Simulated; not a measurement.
# C4H12O2Si: molecular dynamics, part 2 of 2

Purpose: to follow the molecule's vibrations and see whether its bonds hold. The start is relaxed first. Runs: 204 steps of 1 fs at constant energy, with velocities drawn for 300 K; 250 steps of 1 fs under a Langevin thermostat at 400 K. SMILES of the start: CO[Si](C)(C)OC.

RKS B3LYP/STO-3G.

## Step 8: Run 2

250 steps of 1 fs under a Langevin thermostat at 400 K, starting from the last frame of an earlier run, with new velocities.

File input.yaml:

```yaml
crystal:
  periodic: [false, false, false]
  atoms:
    - { symbol: Si, position_ang: [-0.055435, -0.107505, -0.327656] }
    - { symbol: C, position_ang: [-0.08895, -0.054487, 1.594575] }
    - { symbol: H, position_ang: [-0.92776, -0.607141, 1.995567] }
    - { symbol: H, position_ang: [0.872134, -0.479254, 2.001958] }
    - { symbol: H, position_ang: [-0.143802, 0.962576, 1.979587] }
    - { symbol: O, position_ang: [1.532005, 0.076173, -1.040254] }
    - { symbol: C, position_ang: [2.438965, -1.006805, -0.640441] }
    - { symbol: H, position_ang: [2.116026, -1.992491, -1.036723] }
    - { symbol: H, position_ang: [3.423135, -0.831653, -1.046666] }
    - { symbol: H, position_ang: [2.487635, -1.255652, 0.411824] }
    - { symbol: O, position_ang: [-0.788236, 1.276995, -0.999257] }
    - { symbol: C, position_ang: [-2.120107, 1.507195, -0.499352] }
    - { symbol: H, position_ang: [-2.163803, 1.764321, 0.562986] }
    - { symbol: H, position_ang: [-2.558316, 2.369259, -1.024061] }
    - { symbol: H, position_ang: [-2.82798, 0.694365, -0.662371] }
    - { symbol: C, position_ang: [-0.910187, -1.674043, -0.935153] }
    - { symbol: H, position_ang: [-2.011162, -1.517563, -1.031816] }
    - { symbol: H, position_ang: [-0.515127, -1.95968, -1.943948] }
    - { symbol: H, position_ang: [-0.728442, -2.483482, -0.252374] }
basis:
  gaussian: { orbitals: STO-3G }
hamiltonian:
  xc: b3lyp
md:
  timestep: 1.0
  n_steps: 250
  ensemble: nvt_langevin
  temperature: 400.0
  initial_velocities: maxwell_boltzmann
  seed: 898179
  friction: 0.05
```

The run is started by

```sh
$ dft run input.yaml --threads 1 --pin off --max-ram 2048MiB --backend cpu --events-out ev --progress --plain --runs-dir out
```

Output, cut to the lines that bear on the results:

```text
Warning: RAYON_NUM_THREADS=1 ignored (pool sized by the plan → 1); use --threads N
[...]
Functional definition: B3LYP
[...]
757 factors; integrals over basis functions are off by at most 1.3e-5 eV
[...]
mean field -16117.70464053 eV, -592.3147205668 hartree, gradient 2.6e-5 eV, S^2 0.000000; 0 other end points of the search recorded, 0 dependent functions left out
[...]
reference -16117.70488768 eV, -592.3147296495 hartree; 33, 33 occupied and 18, 18 virtual orbitals, 757 factors
md step     0: t =     0.00 fs  T =   378.9 K  F+E_penalty+E_count = -16117.70464053 eV  E_kin = 0.930672 eV  (22 SCF iters)
[...]
md step    31: t =    31.00 fs  T =   417.0 K  F+E_penalty+E_count = -16117.16050897 eV  E_kin = 1.024187 eV  (27 SCF iters)
[...]
md step    62: t =    62.00 fs  T =   296.9 K  F+E_penalty+E_count = -16117.29371848 eV  E_kin = 0.729204 eV  (27 SCF iters)
[...]
md step    93: t =    93.00 fs  T =   297.3 K  F+E_penalty+E_count = -16117.31096765 eV  E_kin = 0.730134 eV  (25 SCF iters)
[...]
md step   123: t =   123.00 fs  T =   301.6 K  F+E_penalty+E_count = -16117.07890165 eV  E_kin = 0.740767 eV  (26 SCF iters)
md step   124: t =   124.00 fs  T =   333.4 K  F+E_penalty+E_count = -16117.13179341 eV  E_kin = 0.818851 eV  (25 SCF iters)
```

## Step 9: More of the same log: dynamics from the last frame of an earlier run

Output, continued, cut to the lines that bear on the results:

```text
md step   125: t =   125.00 fs  T =   335.9 K  F+E_penalty+E_count = -16117.12287220 eV  E_kin = 0.824993 eV  (26 SCF iters)
[...]
md step   156: t =   156.00 fs  T =   277.2 K  F+E_penalty+E_count = -16116.87696125 eV  E_kin = 0.680822 eV  (28 SCF iters)
[...]
md step   187: t =   187.00 fs  T =   385.5 K  F+E_penalty+E_count = -16117.14217617 eV  E_kin = 0.946881 eV  (26 SCF iters)
[...]
md step   218: t =   218.00 fs  T =   357.8 K  F+E_penalty+E_count = -16117.29128699 eV  E_kin = 0.878735 eV  (26 SCF iters)
[...]
md step   249: t =   249.00 fs  T =   420.0 K  F+E_penalty+E_count = -16117.02251120 eV  E_kin = 1.031537 eV  (27 SCF iters)
[...]
md step   250: t =   250.00 fs  T =   546.1 K  F+E_penalty+E_count = -16117.17976893 eV  E_kin = 1.341232 eV  (24 SCF iters)
Total energy: -16117.18001911 eV, -592.2954410852 hartree
[...]
Atom 9 at     3.203269     0.163511    -1.171399 Å, force    -0.444438     0.292476    -0.360819 eV/Å
Atom 10 at    -1.192289     0.974252    -1.267176 Å, force    -1.049856    -0.000471     0.447479 eV/Å
Atom 11 at    -2.538942     1.135775    -0.685855 Å, force    -1.021778     0.557187     1.715942 eV/Å
Atom 12 at    -2.623563     1.398485     0.446899 Å, force     0.842681    -1.074321    -1.241734 eV/Å
Atom 13 at    -3.015835     2.082521    -1.054187 Å, force     0.233626    -0.753476    -0.968991 eV/Å
Atom 14 at    -3.231398     0.235018    -0.854973 Å, force     0.697123     1.095028    -0.040552 eV/Å
Atom 15 at    -0.925597    -1.961738    -0.299015 Å, force    -1.457037    -0.606637    -0.358160 eV/Å
Atom 16 at    -1.817163    -2.102608    -0.989450 Å, force     1.645671     0.055879    -0.089840 eV/Å
Atom 17 at    -0.106974    -2.730099    -0.487098 Å, force    -1.236714     1.025385     0.028461 eV/Å
Atom 18 at    -1.445554    -2.219516     0.639809 Å, force     0.825535     0.211453     0.455735 eV/Å
Dipole moment:    -0.122509    -0.174968     0.430696 e Å
```

It took 20 min on 1 thread of Arm Neoverse V2, shared host; peak memory 0.14 GiB.

## Step 10: The trajectory

One step in 18; energies are changes from step 0:

```csv
time (fs),T (K),potential energy change (meV/atom)
0.0,379,0.0
18.0,276,22.8
36.0,275,32.3
54.0,410,16.3
72.0,363,21.7
90.0,263,20.7
108.0,371,23.0
126.0,257,36.0
144.0,394,51.3
162.0,422,33.1
180.0,384,47.0
198.0,330,27.9
216.0,254,27.1
234.0,513,21.9
250.0,546,27.6
```

time (fs), T (K) and a bar:
```
      0.0        379 ###########
     11.0        280 
     22.0        301 ##
     33.0        322 #####
     43.0        298 ##
     54.0        410 ###############
     65.0        349 ########
     76.0        349 ########
     87.0        386 ############
     98.0        377 ###########
    109.0        437 ##################
    120.0        305 ###
    130.0        386 ############
    141.0        466 #####################
    152.0        334 ######
    163.0        399 #############
    174.0        412 ###############
    185.0        454 ####################
    196.0        347 ########
    207.0        281 
    217.0        329 #####
    228.0        282 
    239.0        361 #########
    250.0        546 ##############################
```

## Step 11: Positions and forces

Positions (Å) and forces (eV/Å):

```xyz
19
time_fs=50.0 T=298 dE=0.5263
Si   -0.190   -0.125   -0.348    0.543    0.381    0.266
C     0.080   -0.076    1.510   -1.201   -1.086    2.812
H    -0.824   -0.463    2.079    0.752    0.148   -0.944
H     0.921   -0.693    1.952   -0.714    0.553   -1.200
H     0.194    0.904    1.975    0.324    0.641   -0.475
O     1.344    0.015   -1.037    1.347    0.278   -0.962
C     2.353   -0.935   -0.632    1.483   -1.634   -0.392
H     2.078   -2.005   -0.691   -1.060   -0.340    0.215
H     3.269   -1.025   -1.323   -1.092    1.494    0.518
H     2.761   -0.840    0.406   -0.185    0.564   -0.206
O    -0.877    1.327   -1.043    1.671   -1.287    0.310
C    -2.234    1.467   -0.655   -2.649    0.126   -0.379
H    -2.430    1.561    0.445    0.125   -0.344   -0.143
H    -2.603    2.430   -1.086    0.077   -0.188   -0.005
H    -2.926    0.654   -1.092    0.692    0.794    0.722
C    -0.865   -1.833   -0.793   -1.410    1.183    0.693
H    -1.982   -1.954   -0.862    1.211    0.268   -0.414
H    -0.322   -2.112   -1.684   -0.206   -0.726   -0.698
H    -0.552   -2.438    0.044    0.293   -0.823    0.282
19
time_fs=100.0 T=358 dE=0.4412
Si   -0.159   -0.006   -0.283   -0.937    0.300   -0.601
C     0.006    0.164    1.563   -1.977   -0.754    0.499
H    -0.961   -0.200    2.047    1.447    0.358   -0.593
H     0.820   -0.463    1.903    0.357   -0.314    0.408
H     0.157    1.163    1.916    0.364    1.082    0.308
O     1.249    0.044   -1.212    1.428   -0.264    0.115
C     2.245   -0.958   -0.731   -2.372    1.277    2.098
H     1.706   -1.912   -0.485    0.880    0.105   -0.094
H     2.910   -1.086   -1.550    1.584   -0.524   -1.174
H     2.782   -0.579    0.211   -0.306   -0.608   -1.143
O    -0.927    1.342   -1.089    0.690   -0.528    0.736
C    -2.323    1.417   -0.708   -0.237   -2.236    0.428
H    -2.545    1.420    0.381    0.298    0.422    0.246
H    -2.748    2.307   -1.145   -0.639    0.864   -0.596
H    -2.852    0.484   -1.061   -0.272    0.809   -0.209
C    -0.929   -1.727   -0.506    1.398   -0.882   -1.376
H    -1.923   -1.667   -1.034    0.658   -0.610    1.272
H    -0.234   -2.267   -1.234   -1.103    0.680    0.651
H    -0.809   -2.347    0.434   -1.260    0.823   -0.977
19
time_fs=150.0 T=424 dE=0.4842
Si   -0.231    0.079   -0.359    2.674   -2.697   -0.844
C     0.140    0.364    1.445    0.453    1.622    0.329
H    -0.528   -0.112    2.125   -0.996   -1.060    0.545
H     1.145    0.025    1.708    0.120   -0.060   -0.132
H     0.077    1.415    1.752    0.262    0.276   -0.290
O     1.333   -0.036   -1.242   -1.736    0.122    0.322
C     2.263   -0.963   -0.585    0.906    2.388    0.563
H     1.832   -1.631    0.144   -0.627   -1.384    0.305
H     2.872   -1.482   -1.347   -0.149   -0.310   -0.020
H     2.976   -0.350    0.051   -0.085   -0.417   -0.584
O    -1.032    1.305   -1.230   -1.314   -0.055    0.570
C    -2.429    1.217   -0.699    0.097    1.869   -0.964
H    -2.498    1.097    0.368    0.176   -0.022    1.558
H    -2.992    2.163   -0.918    0.524   -0.417   -0.210
H    -3.009    0.398   -1.103   -0.445   -0.861   -0.834
C    -1.014   -1.710   -0.380    0.176    0.816    1.643
H    -2.077   -1.701   -0.648    0.123   -0.199   -0.598
H    -0.403   -2.366   -1.016   -0.470   -0.069   -0.097
H    -1.009   -2.125    0.676    0.310    0.458   -1.262
19
time_fs=200.0 T=303 dE=0.4964
Si   -0.176   -0.082   -0.434    0.281   -1.865    0.954
C     0.077    0.546    1.366    0.252   -1.348   -0.258
H    -0.919    0.576    1.816   -0.018   -0.430    0.437
H     0.814    0.024    2.045   -0.946    0.430   -0.876
H     0.343    1.576    1.285    0.773    1.313    0.056
O     1.275    0.005   -1.450   -1.790   -0.001    1.206
C     2.342   -0.770   -0.798    0.451    0.551   -1.073
H     2.093   -1.334    0.104   -0.133    0.011    0.790
H     2.654   -1.523   -1.531    0.505   -0.471   -0.337
H     3.213   -0.089   -0.625   -0.203   -0.363    0.299
O    -1.221    1.001   -1.156    0.028    1.111   -1.101
C    -2.559    1.050   -0.603   -0.166   -0.477   -0.782
H    -2.627    0.542    0.382   -0.564    0.149   -0.009
H    -2.879    2.103   -0.523    0.054    0.309    0.403
H    -3.286    0.598   -1.338    0.235   -0.166    0.611
C    -1.104   -1.835   -0.369    1.272    0.184   -2.244
H    -1.834   -1.910   -1.240    0.322    0.368    1.624
H    -0.406   -2.654   -0.619    0.304    0.270    0.160
H    -1.510   -2.129    0.599   -0.656    0.423    0.140
19
time_fs=250.0 T=546 dE=0.5249
Si   -0.275   -0.166   -0.368    1.082   -0.274    0.251
C     0.100    0.507    1.365    0.471   -1.003    0.738
H    -0.812    0.669    1.968    0.252    0.489   -0.377
H     0.621   -0.296    1.916   -0.018   -0.004   -0.132
H     0.805    1.362    1.424   -0.772   -0.022   -0.307
O     1.101   -0.188   -1.382    0.108    0.414   -0.176
C     2.410   -0.582   -0.926    1.497   -1.937    0.164
H     2.622   -0.789    0.168   -0.904    0.143   -0.424
H     2.766   -1.559   -1.462   -0.751    1.392    0.677
H     3.203    0.164   -1.171   -0.444    0.292   -0.361
O    -1.192    0.974   -1.267   -1.050   -0.001    0.448
C    -2.539    1.136   -0.686   -1.022    0.557    1.716
H    -2.624    1.399    0.447    0.843   -1.074   -1.242
H    -3.016    2.083   -1.054    0.234   -0.753   -0.969
H    -3.231    0.235   -0.855    0.697    1.095   -0.041
C    -0.926   -1.962   -0.299   -1.457   -0.607   -0.358
H    -1.817   -2.103   -0.989    1.646    0.056   -0.090
H    -0.107   -2.730   -0.487   -1.237    1.025    0.029
H    -1.446   -2.220    0.640    0.826    0.211    0.456
```

Reading of run 2. Against a set 400 K the second half averages 378 K with a spread of 73 K. The bonding pattern survives the run.

## Step 12: Outcome

What follows sums up all 2 parts.

| quantity | value |
| --- | --- |
| relaxation of the start | 19 moves, 0.676 eV lower |
| run 1: length | 204 steps of 1 fs |
| run 1: temperature, first and last step | 300 and 172 K |
| run 1: temperature, second half | mean 153 K, from 86 to 210 K |
| run 1: potential energy, second half | +18 meV/atom from this run's first step |
| run 1: largest change of the total energy | 1.31 meV/atom |
| run 1: bonds formed or broken | 0 |
| run 2: length | 250 steps of 1 fs |
| run 2: temperature, first and last step | 379 and 546 K |
| run 2: temperature, second half | mean 378 K, from 241 to 575 K |
| run 2: potential energy, second half | +33 meV/atom from this run's first step |
| run 2: bonds formed or broken | 0 |

In words: Mean temperatures of the second halves: 153 K, 378 K. No bond formed or broke in any run. A run of 250 fs with 19 atoms shows the motion but fixes no equilibrium value. The nuclei move classically, without zero-point motion, which matters most for hydrogen. The basis is very small, so the numbers are rough.
